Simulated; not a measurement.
# ZnCrC6N6: what a guessed cell relaxes into, part 2 of 4

Aim: relax a trial structure of ZnCrC6N6 and see where it ends.

DFT PBE, scalar-relativistic, plane waves, PAW.

## 3. Coarse relaxation

input.yaml reads:

```yaml
crystal:
  lattice:
    - [0.0, 5.1155, 5.1155]
    - [5.1155, 0.0, 5.1155]
    - [5.1155, 5.1155, 0.0]
  atoms:
    - { symbol: Zn, position: [0.5, 0.5, 0.5] }
    - { symbol: Cr, position: [0.0, 0.0, 0.0], spin: 3.0 }
    - { symbol: C, position: [0.8105757, 0.1894243, 0.1894243] }
    - { symbol: C, position: [0.1894243, 0.8105757, 0.1894243] }
    - { symbol: C, position: [0.1894243, 0.1894243, 0.8105757] }
    - { symbol: C, position: [0.1894243, 0.8105757, 0.8105757] }
    - { symbol: C, position: [0.8105757, 0.1894243, 0.8105757] }
    - { symbol: C, position: [0.8105757, 0.8105757, 0.1894243] }
    - { symbol: "N", position: [0.69621738, 0.30378262, 0.30378262] }
    - { symbol: "N", position: [0.30378262, 0.69621738, 0.30378262] }
    - { symbol: "N", position: [0.30378262, 0.30378262, 0.69621738] }
    - { symbol: "N", position: [0.30378262, 0.69621738, 0.69621738] }
    - { symbol: "N", position: [0.69621738, 0.30378262, 0.69621738] }
    - { symbol: "N", position: [0.69621738, 0.69621738, 0.30378262] }
basis:
  ecutwfc: 420
kpoints:
  mp_grid: { grid: [4, 4, 4] }
hamiltonian:
  xc: pbe
scf:
  occupations: { method: gaussian, width: 0.1 }
  lower_state_search: "off"
output:
  forces: true
  stress: true
  eigenvalues: true
  populations: true
magnetization:
  spin_polarized: true
relax:
  adjacent_minimum: "off"
  f_tol: 0.04
  max_steps: 70
  cell: { stress_tol: 0.4 }
```

Started as:

```
$ dft run input.yaml --threads 1 --pin off --max-ram 2560MiB --backend cpu --events-out ev --progress --plain --runs-dir out
```

Standard output:

```text
Warning: RAYON_NUM_THREADS=1 ignored (pool sized by the plan → 1); use --threads N
Engine: dft, x86_64-unknown-linux-gnu
Pseudopotentials: kind: paw
Pseudopotential: Zn, paw, valence charge 12, recommended cutoff 420 eV (normal), Zn.paw
Pseudopotential: Cr, paw, valence charge 14, recommended cutoff 420 eV (normal), Cr.paw
Pseudopotential: C, paw, valence charge 4, recommended cutoff 420 eV (normal), C.paw
Pseudopotential: N, paw, valence charge 5, recommended cutoff 420 eV (normal), N.paw
Functional definition: PBE
  parameter kappa = 0.804
  parameter beta = 0.06672455060314922
  exchange = pbe_x(kappa = kappa, mu = beta*pi^2/3)
  correlation = pbe_c(beta = beta)
Crystal: 14 atoms, lattice volume = 267.728 Å³
Basis set: ecut = 420 eV, 5209 PW (Γ), exchange–correlation on 100×100×100 points (8 copies of the dense FFT grid, shifted against one another)
Bands: 56, of which v1, the nominal top of the filled ones, is band 40 counted from 1 (39 counted from 0)
Symmetry: 48 space group operations
Space group: Fm-3m (ITA 225), of the structure as read, at distance tolerance 6.4e-5 Å
Magnetic group: BNS 225.116 (UNI 1618), of the structure as read, at distance tolerance 6.4e-5 Å
k-points: 8 of 64
Non-local potential: Zn, projectors of the file, l = 0: 2, l = 1: 2, l = 2: 3, l = 3: 1
Non-local potential: Cr, projectors of the file, l = 0: 3, l = 1: 2, l = 2: 3, l = 3: 1
Non-local potential: C, projectors of the file, l = 0: 2, l = 1: 2, l = 2: 1
Non-local potential: N, projectors of the file, l = 0: 2, l = 1: 2, l = 2: 1
PAW form: soft (Blöchl's): semilocal exchange-correlation on the pseudo side does not see the compensation charge
PAW one-centre angular grid: Zn, 590 points (default); XC on 64 Gauss nodes
PAW one-centre angular grid: Cr, 590 points (default); XC on 64 Gauss nodes
PAW one-centre angular grid: C, 110 points (default); XC on 64 Gauss nodes
PAW one-centre angular grid: N, 110 points (default); XC on 64 Gauss nodes
Initial density: superposition of atomic densities (chi_scale 0.1, normalization cell, long waves kept (reshape's long-wave potential 0.16 eV rms))
Starting moments: Σ|m| = 3 μB on 1 of 14 sites
Initial wavefunctions: pseudopotential atomic-orbital guess
Functional: x = pbe(κ = 0.804, μ = 0.2195149727645171), c = pbe(β = 0.06672455060314922)
SCF iter   1: F=—  HF=-10506.470282 eV  |F-HF|=—  |Δ(HF+E_count)|=         —  Δρ=5.20e-2 (↑4.87e-2 ↓5.20e-2)  dr2=2.12e1  dr2_m=4.13e-1  M=2.000 μB ∫|m|=2.515 μB  β_m=0.30  ethr=3.10e-3  ⟨swp⟩=5.8  Hψ=3623  notcnv=0
preconditioner: auto → none  [metal: Δε(μ)=0.071 eV  Ē_g=11.514 eV  σ=0.100 eV  W_gap=0.38  n_scr=58 (ndim 8)  ℏωp=19.3 eV  f_vac=0.286  D(μ)=9.22/eV (n_scr^D=64)  sad-step TF]
SCF iter   2: F=—  HF=-10503.089412 eV  |F-HF|=—  |Δ(HF+E_count)|=    3.38e0  Δρ=3.56e-2 (↑3.19e-2 ↓3.56e-2)  dr2=1.13e1  dr2_m=2.64e-1  M=2.219 μB ∫|m|=2.765 μB  β_m=0.30  ethr=3.10e-3  ⟨swp⟩=2.0  Hψ=1579  notcnv=0  defer=154
Mixer restart at iter 2: flushing history
spin-set hold released at iteration 2 (the charge has settled, or the pull on large starting moments outlasts its swing): the magnetisation degrees of freedom join the quasi-Newton model from the next iteration; the mixer history was flushed
SCF iter   3: F=—  HF=-10500.739165 eV  |F-HF|=—  |Δ(HF+E_count)|=    2.35e0  Δρ=3.61e-2 (↑3.61e-2 ↓2.24e-2)  dr2=8.02e0  dr2_m=4.57e-1  M=2.000 μB ∫|m|=2.416 μB  β_m=0.35  ethr=3.10e-3  ⟨swp⟩=3.1  Hψ=1754  notcnv=0  defer=149
SCF iter   4: F=—  HF=-10503.067203 eV  |F-HF|=—  |Δ(HF+E_count)|=    2.33e0  Δρ=9.36e-2 (↑5.86e-2 ↓9.36e-2)  dr2=9.96e1  dr2_m=8.72e-1  M=1.680 μB ∫|m|=2.102 μB  β_m=0.15  ethr=3.10e-3  ⟨swp⟩=3.0  Hψ=1866  notcnv=0  defer=156  recentre
SCF iter   5: F=—  HF=-10499.808879 eV  |F-HF|=—  |Δ(HF+E_count)|=    3.26e0  Δρ=2.36e-2 (↑2.36e-2 ↓1.46e-2)  dr2=3.49e0  dr2_m=1.74e-1  M=2.000 μB ∫|m|=2.448 μB  β_m=0.18  ethr=3.10e-3  ⟨swp⟩=3.1  Hψ=1931  notcnv=0  defer=104
SCF iter   6: F=—  HF=-10499.518258 eV  |F-HF|=—  |Δ(HF+E_count)|=   2.91e-1  Δρ=1.27e-2 (↑1.27e-2 ↓1.04e-2)  dr2=1.53e0  dr2_m=3.03e-2  M=2.000 μB ∫|m|=2.479 μB  β_m=0.39  ethr=3.10e-3  ⟨swp⟩=2.0  Hψ=1151  notcnv=0  defer=137
SCF iter   7: F=—  HF=-10499.242249 eV  |F-HF|=—  |Δ(HF+E_count)|=   2.76e-1  Δρ=4.77e-3 (↑4.77e-3 ↓4.54e-3)  dr2=2.15e-1  dr2_m=3.62e-3  M=2.054 μB ∫|m|=2.566 μB  β_m=0.34  ethr=1.91e-3  ⟨swp⟩=2.3  Hψ=1423  notcnv=0  defer=138
SCF iter   8: F=—  HF=-10499.236685 eV  |F-HF|=—  |Δ(HF+E_count)|=   5.56e-3  Δρ=9.60e-3 (↑9.60e-3 ↓6.53e-3)  dr2=4.85e-1  dr2_m=7.86e-2  M=2.535 μB ∫|m|=3.007 μB  β_m=0.55  ethr=2.69e-4  ⟨swp⟩=2.1  Hψ=1162  notcnv=0  defer=138  recentre
SCF iter   9: F=—  HF=-10499.251969 eV  |F-HF|=—  |Δ(HF+E_count)|=   1.53e-2  Δρ=5.48e-3 (↑5.48e-3 ↓4.64e-3)  dr2=2.60e-1  dr2_m=1.19e-2  M=2.005 μB ∫|m|=2.578 μB  β_m=0.47  ethr=2.69e-4  ⟨swp⟩=2.0  Hψ=1220  notcnv=0  defer=138
SCF iter  10: F=—  HF=-10499.229038 eV  |F-HF|=—  |Δ(HF+E_count)|=   2.29e-2  Δρ=1.74e-3 (↑1.74e-3 ↓1.32e-3)  dr2=2.77e-2  dr2_m=4.82e-4  M=2.160 μB ∫|m|=2.727 μB  β_m=0.56  ethr=2.69e-4  ⟨swp⟩=1.0  Hψ=1040  notcnv=0  defer=137
SCF iter  11: F=—  HF=-10499.230200 eV  |F-HF|=—  |Δ(HF+E_count)|=   1.16e-3  Δρ=3.06e-3 (↑3.06e-3 ↓2.67e-3)  dr2=5.24e-2  dr2_m=1.09e-2  M=2.387 μB ∫|m|=2.941 μB  β_m=0.74  ethr=3.46e-5  ⟨swp⟩=1.4  Hψ=814  notcnv=0  defer=137  recentre
SCF iter  12: F=—  HF=-10499.230324 eV  |F-HF|=—  |Δ(HF+E_count)|=   1.24e-4  Δρ=1.07e-3 (↑8.53e-4 ↓1.07e-3)  dr2=6.51e-3  dr2_m=7.84e-4  M=2.253 μB ∫|m|=2.854 μB  β_m=0.58  ethr=3.46e-5  ⟨swp⟩=2.3  Hψ=1187  notcnv=0  defer=137
SCF iter  13: F=—  HF=-10499.231334 eV  |F-HF|=—  |Δ(HF+E_count)|=   1.01e-3  Δρ=2.31e-3 (↑2.31e-3 ↓1.76e-3)  dr2=4.86e-2  dr2_m=3.89e-3  M=2.187 μB ∫|m|=2.802 μB  β_m=0.36  ethr=8.14e-6  ⟨swp⟩=2.2  Hψ=1455  notcnv=0  defer=137  recentre
SCF iter  14: F=—  HF=-10499.230016 eV  |F-HF|=—  |Δ(HF+E_count)|=   1.32e-3  Δρ=1.67e-3 (↑1.67e-3 ↓1.51e-3)  dr2=2.02e-2  dr2_m=2.56e-3  M=2.213 μB ∫|m|=2.827 μB  β_m=0.38  ethr=8.14e-6  ⟨swp⟩=2.0  Hψ=1012  notcnv=0  defer=137
SCF iter  15: F=—  HF=-10499.229041 eV  |F-HF|=—  |Δ(HF+E_count)|=   9.75e-4  Δρ=2.61e-4 (↑2.61e-4 ↓1.64e-4)  dr2=5.03e-4  dr2_m=2.22e-5  M=2.281 μB ∫|m|=2.882 μB  β_m=0.55  ethr=8.14e-6  ⟨swp⟩=1.0  Hψ=753  notcnv=0  defer=137
SCF iter  16: F=—  HF=-10499.229058 eV  |F-HF|=—  |Δ(HF+E_count)|=   1.71e-5  Δρ=2.32e-4 (↑2.32e-4 ↓1.78e-4)  dr2=3.40e-4  dr2_m=4.37e-5  M=2.288 μB ∫|m|=2.895 μB  β_m=0.77  ethr=6.29e-7  ⟨swp⟩=1.1  Hψ=760  notcnv=0  defer=137
SCF iter  17: F=—  HF=-10499.229051 eV  |F-HF|=—  |Δ(HF+E_count)|=   7.10e-6  Δρ=3.40e-5 (↑3.40e-5 ↓1.73e-5)  dr2=7.04e-6  dr2_m=3.74e-7  M=2.298 μB ∫|m|=2.904 μB  β_m=0.58  ethr=4.25e-7  ⟨swp⟩=1.0  Hψ=753  notcnv=0  defer=137
SCF iter  18: F=—  HF=-10499.228844 eV  |F-HF|=—  |Δ(HF+E_count)|=   2.07e-4  Δρ=5.83e-5 (↑5.83e-5 ↓2.72e-5)  dr2=1.95e-5  dr2_m=1.45e-6  M=2.296 μB ∫|m|=2.902 μB  β_m=0.58  ethr=8.80e-9  ⟨swp⟩=2.0  Hψ=1238  notcnv=0  defer=137
SCF iter  19: F=—  HF=-10499.228844 eV  |F-HF|=—  |Δ(HF+E_count)|=   7.08e-7  Δρ=9.00e-6 (↑8.24e-6 ↓9.00e-6)  dr2=5.01e-7  dr2_m=9.11e-8  M=2.299 μB ∫|m|=2.906 μB  β_m=0.60  ethr=8.80e-9  ⟨swp⟩=1.5  Hψ=831  notcnv=0  defer=137
iter 20 did not close the SCF: its close was put off until two iterations running show no level that it waits for move by more than its bar (scf_convergence_deferred on its scf_iter line)
SCF iter  20: F=-10499.228844 eV  HF=-10499.228844 eV  |F-HF|=1.81e-8  |Δ(HF+E_count)|=   9.22e-9  Δρ=1.93e-6 (↑1.93e-6 ↓1.29e-6)  dr2=1.88e-8  dr2_m=3.51e-9  M=2.299 μB ∫|m|=2.906 μB  β_m=0.69  ethr=1.25e-10  ⟨swp⟩=9.6  Hψ=4015  notcnv=0
iter 21 did not close the SCF: its close was put off until two iterations running show no level that it waits for move by more than its bar (scf_convergence_deferred on its scf_iter line)
SCF iter  21: F=-10499.228844 eV  HF=-10499.228844 eV  |F-HF|=9.75e-9  |Δ(HF+E_count)|=   1.54e-9  Δρ=1.01e-6 (↑8.45e-7 ↓1.01e-6)  dr2=1.02e-8  dr2_m=5.67e-10  M=2.299 μB ∫|m|=2.906 μB  β_m=0.54  ethr=2.35e-11  ⟨swp⟩=1.6  Hψ=2230  notcnv=0
SCF iter  22: F=—  HF=-10499.228844 eV  |F-HF|=—  |Δ(HF+E_count)|=   3.19e-9  Δρ=3.43e-6 (↑3.43e-6 ↓2.65e-6)  dr2=1.09e-7  dr2_m=8.00e-9  M=2.299 μB ∫|m|=2.906 μB  β_m=0.34  ethr=1.28e-11  ⟨swp⟩=2.0  Hψ=1247  notcnv=0  recentre
SCF iter  23: F=-10499.228844 eV  HF=-10499.228844 eV  |F-HF|=3.09e-11  |Δ(HF+E_count)|=   4.27e-9  Δρ=1.90e-7 (↑1.49e-7 ↓1.90e-7)  dr2=9.29e-11  dr2_m=4.57e-11  M=2.299 μB ∫|m|=2.906 μB  ethr=1.28e-11  ⟨swp⟩=1.8  Hψ=2243  notcnv=0
SCF 1 converged in 23 iterations: F = -10499.228844 eV  dr2 = 9.29e-11
relax step   1: F+E_penalty+E_count = -10499.22884357 eV  Δ(F+E_penalty+E_count) = +0.000e0 eV  max|allowed force component| = 1.337e0 eV/Å  Δτ_max = 0.0000 Å  P = +5.716 GPa  Ω = 267.728 Å³  (23 SCF iters, dr2 threshold 1.00e-7 eV, accepted)
[... from here on, the SCF cycles and remarks between the steps are left out ...]
relax step   2: F+E_penalty+E_count = -10499.72513124 eV  Δ(F+E_penalty+E_count) = -4.963e-1 eV  max|allowed force component| = 6.437e-1 eV/Å  Δτ_max = 0.0204 Å  P = +2.402 GPa  Ω = 283.472 Å³  energy of the carried Pulay correction = -3.376e-2 eV  (16 SCF iters, dr2 threshold 1.40e-6 eV, accepted)
relax step   3: F+E_penalty+E_count = -10499.85240061 eV  Δ(F+E_penalty+E_count) = -1.273e-1 eV  max|allowed force component| = 5.498e-2 eV/Å  Δτ_max = 0.0257 Å  P = +0.395 GPa  Ω = 296.778 Å³  energy of the carried Pulay correction = -6.083e-2 eV  (11 SCF iters, dr2 threshold 1.40e-6 eV, accepted)
relax step   4: F+E_penalty+E_count = -10499.85106483 eV  Δ(F+E_penalty+E_count) = +1.336e-3 eV  max|allowed force component| = 1.786e-2 eV/Å  Δτ_max = 0.0035 Å  P = -0.006 GPa  Ω = 298.751 Å³  energy of the carried Pulay correction = -6.473e-2 eV  (8 SCF iters, dr2 threshold 1.89e-7 eV, accepted)
relax step   5: F+E_penalty+E_count = -10499.95913020 eV  Δ(F+E_penalty+E_count) = -1.081e-1 eV  max|allowed force component| = 2.134e-2 eV/Å  Δτ_max = 0.0000 Å  P = +0.480 GPa  Ω = 298.751 Å³  stress off target by 4.80e-1 GPa  SCF on the basis re-selected at this cell (its energy is not comparable with the rows above)  (8 SCF iters)
relax step   6: F+E_penalty+E_count = -10499.95838272 eV  Δ(F+E_penalty+E_count) = +7.475e-4 eV  max|allowed force component| = 1.781e-3 eV/Å  Δτ_max = 0.0036 Å  P = +0.065 GPa  Ω = 301.484 Å³  energy of the carried Pulay correction = -5.547e-3 eV  (8 SCF iters, dr2 threshold 5.77e-7 eV, accepted)
relax step   7: F+E_penalty+E_count = -10499.96434496 eV  Δ(F+E_penalty+E_count) = -5.962e-3 eV  max|allowed force component| = 2.019e-3 eV/Å  Δτ_max = 0.0000 Å  P = +0.073 GPa  Ω = 301.484 Å³  stress off target by 7.31e-2 GPa  SCF on the basis re-selected at this cell (its energy is not comparable with the rows above)  (6 SCF iters)
basis re-selected at this cell: Δ(F+E_penalty+E_count) = -5.962e-3 eV, ΔP = +0.009 GPa vs the last step (what re-selecting the basis moved, of the pressure what is left beyond the Pulay correction that the steps carried, after the strain that the cell walked since its last selection, with what the two solves' SCF thresholds leave and, on support functions, any second-order correction that the steps lacked; it is no measure of the basis error at this ecutwfc). This SCF's stress stands 7.31e-2 GPa from its target on what of the cell is left free (relax.cell.stress_tol is 4.00e-1 GPa) and its largest allowed force component is 2.02e-3 eV/Å (relax.f_tol is 4.00e-2 eV/Å): within both
SCF converged after 6 iterations
Magnetization: 2.0001 μB (41.0000 up, 39.0000 down)
Absolute magnetization: 2.6318 μB (∫|ρ↑−ρ↓|, with the PAW one-centre terms)
Spin contamination: 0.0654 ħ² per cell (⟨S²⟩ above its minimum at these occupations)
Per-site moments (μB) at R_I (Å): [(0.0031201716172872527, 0.8843452751933467), (1.5710426458579088, 0.8294388643371403), (-0.01755789755969197, 0.481557748652633), (-0.01755789755969191, 0.481557748652633), (-0.017557897559691907, 0.481557748652633), (-0.017557897559691962, 0.4815577486526332), (-0.01755789755969194, 0.4815577486526332), (-0.017557897559691987, 0.48155774865263357), (0.02004821529691972, 0.481557748652633), (0.020048215296919733, 0.481557748652633), (0.020048215296919754, 0.481557748652633), (0.020048215296919747, 0.4815577486526332), (0.020048215296919747, 0.4815577486526332), (0.02004821529691983, 0.48155774865263357)]
Free energy (F): -10499.964345 eV
Harris-Foulkes:  -10499.964345 eV  (|F-HF|=2.51e-9)
Internal energy: -10499.909109 eV  (E = F + TS)
E sigma→0 (E₀):  -10499.936727 eV
Entropy (-TS):   -0.055236 eV (-3.945 meV/atom)
Fermi energy:    -2.084648 eV
--- Per-component energies (eV) ---
  E_band       = -915.647677
  E_kinetic    = 1745.059317
  E_local      = -10117.567708  (includes V_loc(G=0)·N_el)
  E_nonlocal   = 1150.377657
  E_hartree    = 4056.141515
  E_xc         = -901.434346
  E_vxc        = -1011.517435  (∫ρ·V_xc dr)
  E_paw        = -4384.249728  (= ΣΔE_a)
  E_vpaw       = -794.280510  (= ΣTr[D̂ρ^β])
  E_aug_tail   = 0.000635  (compensation charges beyond the density's cutoff)
  E_ewald      = -2048.236450
  E_smearing   = -0.055236  (= −TS)
  E_closure    = -0.000000  (closes the sum)
  Σ components = -10499.964345   (vs F -10499.964345, Δ=0.00e0)
--- Forces (eV/Å), atoms counted from 1 ---
  atom   1  Zn     0.00000000    -0.00000000    -0.00000000
  atom   2  Cr     0.00000000    -0.00000000    -0.00000000
  atom   3  C      0.00201877    -0.00000000    -0.00000000
  atom   4  C     -0.00000000     0.00201877    -0.00000000
  atom   5  C      0.00000000     0.00000000     0.00201877
  atom   6  C     -0.00201877    -0.00000000    -0.00000000
  atom   7  C      0.00000000    -0.00201877     0.00000000
  atom   8  C     -0.00000000     0.00000000    -0.00201877
  atom   9  N      0.00129286    -0.00000000     0.00000000
  atom  10  N      0.00000000     0.00129286     0.00000000
  atom  11  N      0.00000000     0.00000000     0.00129286
  atom  12  N     -0.00129286     0.00000000    -0.00000000
  atom  13  N     -0.00000000    -0.00129286    -0.00000000
  atom  14  N     -0.00000000    -0.00000000    -0.00129286
  max |Σ_I F_I| component: 2.54e-17 eV/Å
--- Stress (GPa, compression-positive) ---
        0.073102       0.000000      -0.000000
        0.000000       0.073102       0.000000
       -0.000000       0.000000       0.073102
  P = ⅓ Tr σ = 0.0731 GPa (0.731 kbar)
--- Band table (eV; the first three rows and the last of 16) ---
  k-point 0 ↑: bands = ["-74.3201", "-45.6098", "-45.6098", "-45.6098", "-17.9018", "-17.7129", "-17.7129", "-17.7129", "-17.6495", "-17.6495", "-9.0747", "-7.2706", "-7.2706", "-6.9089", "-6.9089", "-6.9089", "-6.8931", "-5.9038", "-5.9038", "-5.6319", "-5.6319", "-5.6319", "-4.6237", "-4.6237", "-4.6237", "-4.2989", "-4.2989", "-4.2989", "-3.5782", "-3.5782", "-3.5782", "-3.4830", "-3.4830", "-3.4830", "-3.1250", "-3.1250", "-3.1250", "-2.9052", "-2.9052", "-2.2552", "-2.2552", "-2.2552", "2.5330", "2.5330", "3.7918", "3.7918", "3.7918", "4.2590", "4.2590", "4.2590", "4.8299", "5.0194", "5.0194", "5.0194", "6.3928", "6.4885"]
[... 3 lines left out ...]
--- Relaxed structure (5 steps of the walk, 5 accepted, 2 SCFs on fresh bases) ---
  F+E_penalty+E_count = -10499.96434496 eV   max|allowed force component| = 2.019e-3 eV/Å   (the final SCF, on the basis selected at the relaxed cell)
  cell:  # Å, volume = 301.4843 Å³
    - [3.033338663333155e-34, 5.322040941049989, 5.322040941049989]
    - [5.322040941049989, 1.305689083429495e-33, 5.322040941049989]
    - [5.322040941049989, 5.322040941049989, -2.6352627232631883e-34]
  atoms:
    - { symbol: Zn, position: [0.5, 0.5, 0.5] }
    - { symbol: Cr, position: [-2.69472313420584e-19, -2.3313896779084276e-19, 2.089167373710146e-19] }
    - { symbol: C, position: [0.8110911861150726, 0.18890881388492742, 0.18890881388492742] }
    - { symbol: C, position: [0.18890881388492742, 0.8110911861150726, 0.18890881388492742] }
    - { symbol: C, position: [0.1889088138849274, 0.1889088138849274, 0.8110911861150726] }
    - { symbol: C, position: [0.1889088138849273, 0.8110911861150727, 0.8110911861150727] }
    - { symbol: C, position: [0.8110911861150727, 0.1889088138849273, 0.8110911861150727] }
    - { symbol: C, position: [0.8110911861150727, 0.8110911861150727, 0.1889088138849273] }
    - { symbol: N, position: [0.7014140211949487, 0.2985859788050514, 0.29858597880505133] }
    - { symbol: N, position: [0.2985859788050514, 0.7014140211949487, 0.29858597880505133] }
    - { symbol: N, position: [0.2985859788050514, 0.2985859788050514, 0.7014140211949487] }
    - { symbol: N, position: [0.29858597880505144, 0.7014140211949486, 0.7014140211949487] }
    - { symbol: N, position: [0.7014140211949486, 0.29858597880505144, 0.7014140211949487] }
    - { symbol: N, position: [0.7014140211949486, 0.7014140211949486, 0.29858597880505144] }
--- Löwdin populations: 14 sites ---
  site symbol       q [e]    m [muB]
     0     Zn     10.5044     0.0005
     1     Cr     13.0125     1.9720
     2      C      4.0296    -0.0636
     3      C      4.0296    -0.0636
     4      C      4.0296    -0.0636
     5      C      4.0296    -0.0636
     6      C      4.0296    -0.0636
     7      C      4.0296    -0.0636
     8      N      5.2455     0.0648
     9      N      5.2455     0.0648
    10      N      5.2455     0.0648
    11      N      5.2455     0.0648
    12      N      5.2455     0.0648
    13      N      5.2455     0.0648
  spilling = 0.010405 (of n_electrons = 80.000000)
```

Wall time 49 s (1 thread of AMD EPYC 9R45 (Zen 5), shared host); peak memory 0.81 GiB.

Step by step:

```
step  energy from step 1 (eV/cell)  largest force component (eV/Å)  pressure (GPa)  volume (Å³)
   1                        0.0000                          1.3374            5.72       267.73
   2                       -0.4963                          0.6437            2.40       283.47
   3                       -0.6236                          0.0550            0.40       296.78
   4                       -0.6222                          0.0179           -0.01       298.75
   5                       -0.7303                          0.0213            0.48       298.75
   6                       -0.7295                          0.0018            0.06       301.48
   7                       -0.7355                          0.0020            0.07       301.48
```

Step 1 is the start. Steps 5, 7 each repeat the geometry before them on a plane-wave basis chosen anew, so the energy can jump there without any move.

|  | before | after | change |
| --- | --- | --- | --- |
| a (Å) | 7.234 | 7.527 | +4.0 % |
| b (Å) | 7.234 | 7.527 | +4.0 % |
| c (Å) | 7.234 | 7.527 | +4.0 % |
| volume (Å³/atom) | 19.12 | 21.53 | +12.6 % |
| shortest distance (Å) | 1.170 | 1.167 | -0.2 % |
| space group (0.01 Å) | Fm-3m | Fm-3m | same |

The run keeps the 48 symmetry operations of the start, so it could not have lowered the symmetry.

By site:

| atom | moment in the atom's sphere (μB) | Löwdin electrons |
| --- | --- | --- |
| Zn1 | 0.00 | 10.50 |
| Cr2 | 1.57 | 13.01 |
| C3 | -0.02 | 4.03 |
| C4 | -0.02 | 4.03 |
| C5 | -0.02 | 4.03 |
| C6 | -0.02 | 4.03 |
| C7 | -0.02 | 4.03 |
| C8 | -0.02 | 4.03 |
| N9 | 0.02 | 5.25 |
| N10 | 0.02 | 5.25 |
| N11 | 0.02 | 5.25 |
| N12 | 0.02 | 5.25 |
| N13 | 0.02 | 5.25 |
| N14 | 0.02 | 5.25 |

The Löwdin counts miss 0.83 of the 80 electrons, which the atomic orbitals do not span, so they are no charges.

(Continued in part 3 of 4.)
